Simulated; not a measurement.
# GaP (P6_3mc): comparison of functionals at one structure from a Python script

Wanted for GaP (P6_3mc): a comparison of functionals at one structure.

All numbers are computed with the Python package of the program. The levels of theory stand in the script.

### 1 Starting point

The structure is hexagonal, space group P6_3mc (No. 186). Conventional cell: a = 3.842 Å, b = 3.842 Å, c = 6.333 Å, α = 90.00°, β = 90.00°, γ = 120.00°. Ga (site symmetry 3m) has 4 P at 2.36 to 2.37 Å as nearest neighbours. P (site symmetry 3m) is surrounded by 4 Ga at 2.36 to 2.37 Å.

No structure file is read: the coordinates are typed or built in the script.

### 2 The code

The input, run_xc.py:

```python
"""One structure of GaP under several functionals."""

from dataclasses import dataclass

import dft as az


@dataclass(frozen=True)
class Options:
    smearing: str = "Fixed"
    kgrid: tuple[int, ...] = (6, 6, 3)


cfg = Options()


def main() -> None:
    cell = (
        az.Lattice.from_parameters(3.84172, 3.84172, 6.33293, alpha=90, beta=90, gamma=120)
        .space_group(186)
        .atom("Ga", (2 / 3, 1 / 3, 0.50005))
        .atom("P", (2 / 3, 1 / 3, 0.87395))
    )

    model = (
        cell.calculation()
        .occupations(cfg.smearing)
        .basis(19 * az.Ha)
        .kpoints(*cfg.kgrid)
        .stress()
    )

    rows = []
    for value in ["pbesol", "lda", "blyp"]:
        rep = model.functional(value).run(threads=1, pin="off").report
        rows.append((value, rep["free_energy_ev"] / len(rep["lattice"]["sites"]), rep["n_iterations"], sum(rep["stress_gpa"][i][i] for i in range(3)) / 3, rep["n_kpoints"]))

    print("  functional   F/atom (eV)    iterations       P (GPa)      k-points")
    for row in rows:
        print(f"{str(row[0]):>12s}  {row[1]:12.5f}  {row[2]:12d}  {row[3]:12.3f}  {row[4]:12d}")


if __name__ == "__main__":
    main()
```

### 3 The input behind the calls

The package turns the script's settings into the engine's input (first run):

```yaml
crystal:
  lattice:
    a: 3.84172
    b: 3.84172
    c: 6.33293
    alpha: 90.0
    beta: 90.0
    gamma: 120.0
  space_group: 186
  atoms:
    - { symbol: Ga, position: [0.6666666666666666, 0.3333333333333333, 0.50005] }
    - { symbol: P, position: [0.6666666666666666, 0.3333333333333333, 0.87395] }
basis:
  ecutwfc: 517.016338673772
kpoints:
  mp_grid:
    grid: [6, 6, 3]
hamiltonian:
  xc: pbesol
scf:
  occupations:
    method: fixed
output:
  stress: true
```

### 4 Launch

The run is started by

```bash
$ python run_xc.py
```

Standard output:

```text
  functional   F/atom (eV)    iterations       P (GPa)      k-points
      pbesol   -2242.01448             7        -0.549            14
         lda   -2216.86350             7        -2.751            14
        blyp   -2276.69810             7         6.309            14
```

Wall time 9.1 s (1 thread of Intel Xeon Platinum 8259CL at 2.50GHz (Skylake/Cascade Lake), shared host); peak memory 0.4 GiB.

### 5 Inputs of later runs

The engine's inputs for the other runs:

Run 2, against run 1:

```diff
@@ -19 +19 @@
-  xc: pbesol
+  xc: lda
```

Run 3, against run 1:

```diff
@@ -19 +19 @@
-  xc: pbesol
+  xc: blyp
```

Lines on the test bed's own set-up are left out of the output.

### 6 The runs side by side

From the records of these 3 runs:

| run | functional | energy (eV/atom) | pressure (GPa) | gap on the mesh (eV) | SCF cycles | CPU time (s) |
| --- | --- | --- | --- | --- | --- | --- |
| 1 | pbesol | -2242.0145 | -0.55 | 1.27 | 7 | 2.7 |
| 2 | lda | -2216.8635 | -2.75 | 1.19 | 7 | 2.5 |
| 3 | blyp | -2276.6981 | 6.31 | 1.38 | 7 | 2.8 |

Totals under unlike functionals or potentials can't be compared directly.

### 7 Outcome

| quantity | value |
| --- | --- |
| runs compared | 3 |
| pressure at this cell | -2.8 (lda) to 6.3 GPa (blyp) |
| gap on the mesh | 1.19 (lda) to 1.38 eV (blyp) |

In words: From lowest to highest: LDA (-2.8 GPa), PBEsol (-0.5 GPa) and BLYP (6.3 GPa). At a fixed cell a lower pressure usually means a smaller equilibrium volume, so LDA prefers the smallest cell and BLYP the largest. Gaps by band count in the reports: PBEsol 1.27 eV, LDA 1.19 eV and BLYP 1.38 eV. Notes:
- Pressure is positive in compression.
- The structure comes from a database of computed cells and needn't be a stable or known phase.
- Total energies of different functionals can't be compared; pressures, moments and gaps at this one structure can.
